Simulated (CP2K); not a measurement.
# CH5ClOSi (SMILES CO[SiH2]Cl) at GFN2-xTB

Aim: the energy change on altering one bond length of CH5ClOSi at GFN2-xTB, from 2 runs. 

The results are computed with CP2K 2026.2.

4 further runs of the same task are left out: 1 that didn't finish, 3 set aside as unsound or not needed.

## (1) Starting point

The species is CH5ClOSi (9 atoms), meant as a singlet with charge 0. SMILES: `CO[SiH2]Cl`. The coordinates come from a PBE0-D4/def2-TZVP relaxation. This is one conformer, not always the lowest.

Bond lengths: C1–O2 1.412 Å, O2–Si3 1.626 Å, Si3–Cl4 2.057 Å, C1–H5 1.090 Å, C1–H6 1.094 Å, C1–H7 1.096 Å, Si3–H8 1.474 Å, Si3–H9 1.483 Å. Some angles: C1–O2–Si3 124.4°, O2–Si3–Cl4 111.0°, O2–C1–H5 108.0°, O2–C1–H6 110.9°, O2–C1–H7 111.5°, O2–Si3–H8 106.8°, O2–Si3–H9 111.2°, Cl4–Si3–H8 108.7°, Cl4–Si3–H9 106.0°, H5–C1–H6 108.9°.

## (2) Energy and gradient at GFN2-xTB

run.inp

```
&GLOBAL
 PROJECT run
 RUN_TYPE ENERGY_FORCE
 PRINT_LEVEL MEDIUM
&END GLOBAL

&FORCE_EVAL
 METHOD Quickstep
 &DFT
  &QS
   METHOD XTB
   EPS_DEFAULT 1.0E-10
   &XTB
    GFN_TYPE TBLITE
    &TBLITE
     METHOD GFN2
    &END TBLITE
    CHECK_ATOMIC_CHARGES F
   &END XTB
  &END QS
  ! isolated system
  &POISSON
   PERIODIC NONE
   POISSON_SOLVER ANALYTIC
  &END POISSON
  &SCF
   SCF_GUESS ATOMIC
   EPS_SCF 1.0E-06
   MAX_SCF 150
   ADDED_MOS 4
   &DIAGONALIZATION
    ALGORITHM STANDARD
   &END DIAGONALIZATION
   &MIXING
    METHOD DIRECT_P_MIXING
    ALPHA 0.4
   &END MIXING
   &SMEAR ON
    METHOD FERMI_DIRAC
    ELECTRONIC_TEMPERATURE [K] 300
   &END SMEAR
  &END SCF
  &PRINT
   &MOMENTS
    PERIODIC F
    REFERENCE COM
    MAX_MOMENT 1
   &END MOMENTS
   &MO ON
    ENERGIES T
    OCCUPATION_NUMBERS T
    NDIGITS 6
    &EACH
     QS_SCF 0
    &END EACH
    ADD_LAST NUMERIC
   &END MO
   &HIRSHFELD OFF
   &END HIRSHFELD
  &END PRINT
 &END DFT
 ! atoms, cell and kinds
 &SUBSYS
  &CELL
   ABC 11.9 12.1 11
   PERIODIC NONE
  &END CELL
  &COORD
   C     -0.841000     0.987400     0.447000
   O      0.418200     0.685500    -0.117200
   Si     0.891200    -0.804900    -0.562600
   Cl     0.958100    -2.072600     1.056300
   H     -0.939900     2.072400     0.489700
   H     -0.920800     0.584000     1.460600
   H     -1.659100     0.583600    -0.159700
   H      2.251500    -0.671700    -1.115300
   H     -0.069600    -1.410100    -1.515800
  &END COORD
  &TOPOLOGY
   &CENTER_COORDINATES
   &END CENTER_COORDINATES
  &END TOPOLOGY
 &END SUBSYS
 ! extra output
 &PRINT
  &FORCES ON
  &END FORCES
 &END PRINT
&END FORCE_EVAL
```

Command:

```bash
OMP_NUM_THREADS=1 cp2k.psmp run.inp > run.out
```

The log of the run:

```text
CP2K| version string:                                       CP2K version 2026.2
[...]
 GLOBAL| Method name                                                        CP2K
[...]
 GLOBAL| Run type                                                   ENERGY_FORCE
[...]
                             - Atoms:                                          9
[...]
                             - Spherical basis functions:                     31
[...]
 Number of electrons:                                                         26
[...]
  *** SCF run converged in    20 steps ***
[...]
  Fermi energy:                                                -0.22109072858020
[...]
 TB_DIPOLE| Moment [Debye]         -1.10761582       1.00372904      -1.35125455
 TB_DIPOLE| Derivative [a.u.]       0.00000000       0.00000000       0.00000000
[...]
 ENERGY| Total FORCE_EVAL ( QS ) energy [hartree]            -15.126008569046128
 FORCES| Atomic forces [hartree/bohr]
 FORCES|   Atom     x               y               z               |f|
 FORCES|      1  1.07570798E-03  2.13794127E-03 -5.55304374E-04   2.45688898E-03
 FORCES|      2 -4.16120245E-03 -7.45443616E-03 -1.58592514E-04   8.53869872E-03
 FORCES|      3  4.39469560E-03 -8.39013849E-03 -1.36640248E-03   9.56947381E-03
 FORCES|      4 -9.50861898E-04  6.91288524E-03 -7.58131715E-03   1.03038095E-02
 FORCES|      5  1.40767710E-03  3.62928686E-05 -3.08509852E-04   1.44154442E-03
 FORCES|      6  9.09233928E-04 -4.26495915E-04 -1.57480722E-03   1.86778555E-03
 FORCES|      7  2.71058146E-03  3.13944621E-04  1.03816209E-03   2.91951942E-03
 FORCES|      8 -9.59701848E-03  3.70140151E-03  5.25214505E-03   1.15493794E-02
 FORCES|      9  4.21118676E-03  3.16860506E-03  5.25462644E-03   7.44212678E-03
 FORCES| Sum    -1.90819582E-16  2.09034179E-16  6.50521303E-17
 FORCES| Total atomic force                                       2.90412088E-16
[...]
```

Run time: 0.46 s. Hardware: 1 thread of Arm Neoverse N1, shared host; peak memory 0.14 GiB.

## (3) The distorted shape

molecule.inp

```
&GLOBAL
 PROJECT_NAME molecule
 RUN_TYPE ENERGY_FORCE
 PRINT_LEVEL MEDIUM
&END GLOBAL

&FORCE_EVAL
 METHOD Quickstep
 &DFT
  &QS
   METHOD XTB
   EPS_DEFAULT 1.0E-10
   &XTB
    GFN_TYPE TBLITE
    &TBLITE
     METHOD GFN2
    &END TBLITE
    CHECK_ATOMIC_CHARGES F
   &END XTB
  &END QS
  &POISSON
   PERIODIC NONE
   POISSON_SOLVER ANALYTIC
  &END POISSON
  &SCF
   SCF_GUESS ATOMIC
   EPS_SCF 1.0E-06
   MAX_SCF 150
   ADDED_MOS 4
   &DIAGONALIZATION
    ALGORITHM STANDARD
   &END DIAGONALIZATION
   &MIXING
    METHOD DIRECT_P_MIXING
    ALPHA 0.4
   &END MIXING
   &SMEAR ON
    METHOD FERMI_DIRAC
    ELECTRONIC_TEMPERATURE [K] 300
   &END SMEAR
  &END SCF
  &PRINT
   &MOMENTS
    PERIODIC F
    REFERENCE COM
    MAX_MOMENT 1
   &END MOMENTS
   &MO ON
    ENERGIES T
    OCCUPATION_NUMBERS T
    NDIGITS 6
    &EACH
     QS_SCF 0
    &END EACH
    ADD_LAST NUMERIC
   &END MO
   &HIRSHFELD OFF
   &END HIRSHFELD
  &END PRINT
 &END DFT
 &SUBSYS
  &CELL
   ABC 12.1 12.1 11
   PERIODIC NONE
  &END CELL
  &COORD
   C     -0.677356     1.068172     0.568358
   O      0.581844     0.766272     0.004158
   Si     1.054844    -0.724128    -0.441242
   Cl     1.121744    -1.991828     1.177658
   H     -0.776256     2.153172     0.611058
   H     -0.757156     0.664772     1.581958
   H     -1.659100     0.583600    -0.159700
   H      2.415144    -0.590928    -0.993942
   H      0.094044    -1.329328    -1.394442
  &END COORD
  &TOPOLOGY
   &CENTER_COORDINATES
   &END CENTER_COORDINATES
  &END TOPOLOGY
 &END SUBSYS
 &PRINT
  &FORCES ON
  &END FORCES
 &END PRINT
&END FORCE_EVAL
```

Command:

```bash
OMP_NUM_THREADS=1 cp2k.psmp molecule.inp > molecule.out
```

The log of the run:

```text
CP2K| version string:                                       CP2K version 2026.2
[...]
 GLOBAL| Method name                                                        CP2K
[...]
 GLOBAL| Run type                                                   ENERGY_FORCE
[...]
                             - Atoms:                                          9
[...]
                             - Spherical basis functions:                     31
[...]
 Number of electrons:                                                         26
[...]
  *** SCF run converged in    20 steps ***
[...]
  Fermi energy:                                                -0.22223959480373
[...]
 TB_DIPOLE| Moment [Debye]         -0.91074856       1.01094789      -1.26261126
 TB_DIPOLE| Derivative [a.u.]       0.00000000       0.00000000       0.00000000
[...]
 ENERGY| Total FORCE_EVAL ( QS ) energy [hartree]            -15.107878750706961
 FORCES| Atomic forces [hartree/bohr]
 FORCES|   Atom     x               y               z               |f|
 FORCES|      1 -3.27829834E-02 -1.78862391E-02 -3.11831004E-02   4.86521048E-02
 FORCES|      2 -1.27318328E-02 -6.05611538E-03  1.20799171E-03   1.41504539E-02
 FORCES|      3  4.77293793E-03 -1.01878219E-02 -1.70556130E-03   1.13789978E-02
 FORCES|      4 -8.74741741E-04  7.08905588E-03 -7.67171071E-03   1.04821291E-02
 FORCES|      5 -1.83652279E-03 -2.73295182E-03 -3.92868726E-03   5.12605357E-03
 FORCES|      6 -2.38947357E-03 -2.75086038E-03 -5.69749542E-03   6.76300753E-03
 FORCES|      7  5.09959983E-02  2.51315856E-02  3.82354130E-02   6.85137595E-02
 FORCES|      8 -9.41204911E-03  3.71822888E-03  5.25225900E-03   1.14016718E-02
 FORCES|      9  4.25866723E-03  3.67511820E-03  5.49089134E-03   7.86082871E-03
 FORCES| Sum     1.37910516E-16  6.11490025E-17  1.82145965E-16
 FORCES| Total atomic force                                       2.36507217E-16
[...]
```

Wall time 0.46 s (1 thread of Arm Neoverse N1, shared host); peak memory 0.14 GiB.

## (4) What came out

At GFN2-xTB:

| quantity | value |
| --- | --- |
| first shape: total energy | -15.12601 Eh |
| first shape: dipole moment (from atomic charges alone) | 2.01 D |
| first shape: HOMO energy | -11.48 eV |
| first shape: LUMO energy | -5.12 eV |
| first shape: HOMO–LUMO gap | 6.36 eV |
| first shape: largest force on an atom | 0.594 eV/Å |
| distorted shape: total energy | -15.10788 Eh |
| distorted shape: dipole moment (from atomic charges alone) | 1.86 D |
| distorted shape: HOMO energy | -11.51 eV |
| distorted shape: LUMO energy | -5.15 eV |
| distorted shape: HOMO–LUMO gap | 6.35 eV |
| distorted shape: largest force on an atom | 3.523 eV/Å |
| energy change with the C1–H7 bond stretched from 1.096 to 1.315 Å | 0.493 eV |

With the C1–H7 bond stretched from 1.096 to 1.315 Å the energy rises by 0.49 eV (47.6 kJ/mol). The first shape isn't relaxed at this level, so the change isn't measured from a minimum. The largest force (first shape) is 0.59 eV/Å: the shape isn't a stationary point for this species at this level. The dipole (first shape) comes from point charges on the atoms alone, without atomic dipoles, so it is partial. The dipole (distorted shape) comes from point charges on the atoms alone, without atomic dipoles, so it is partial.
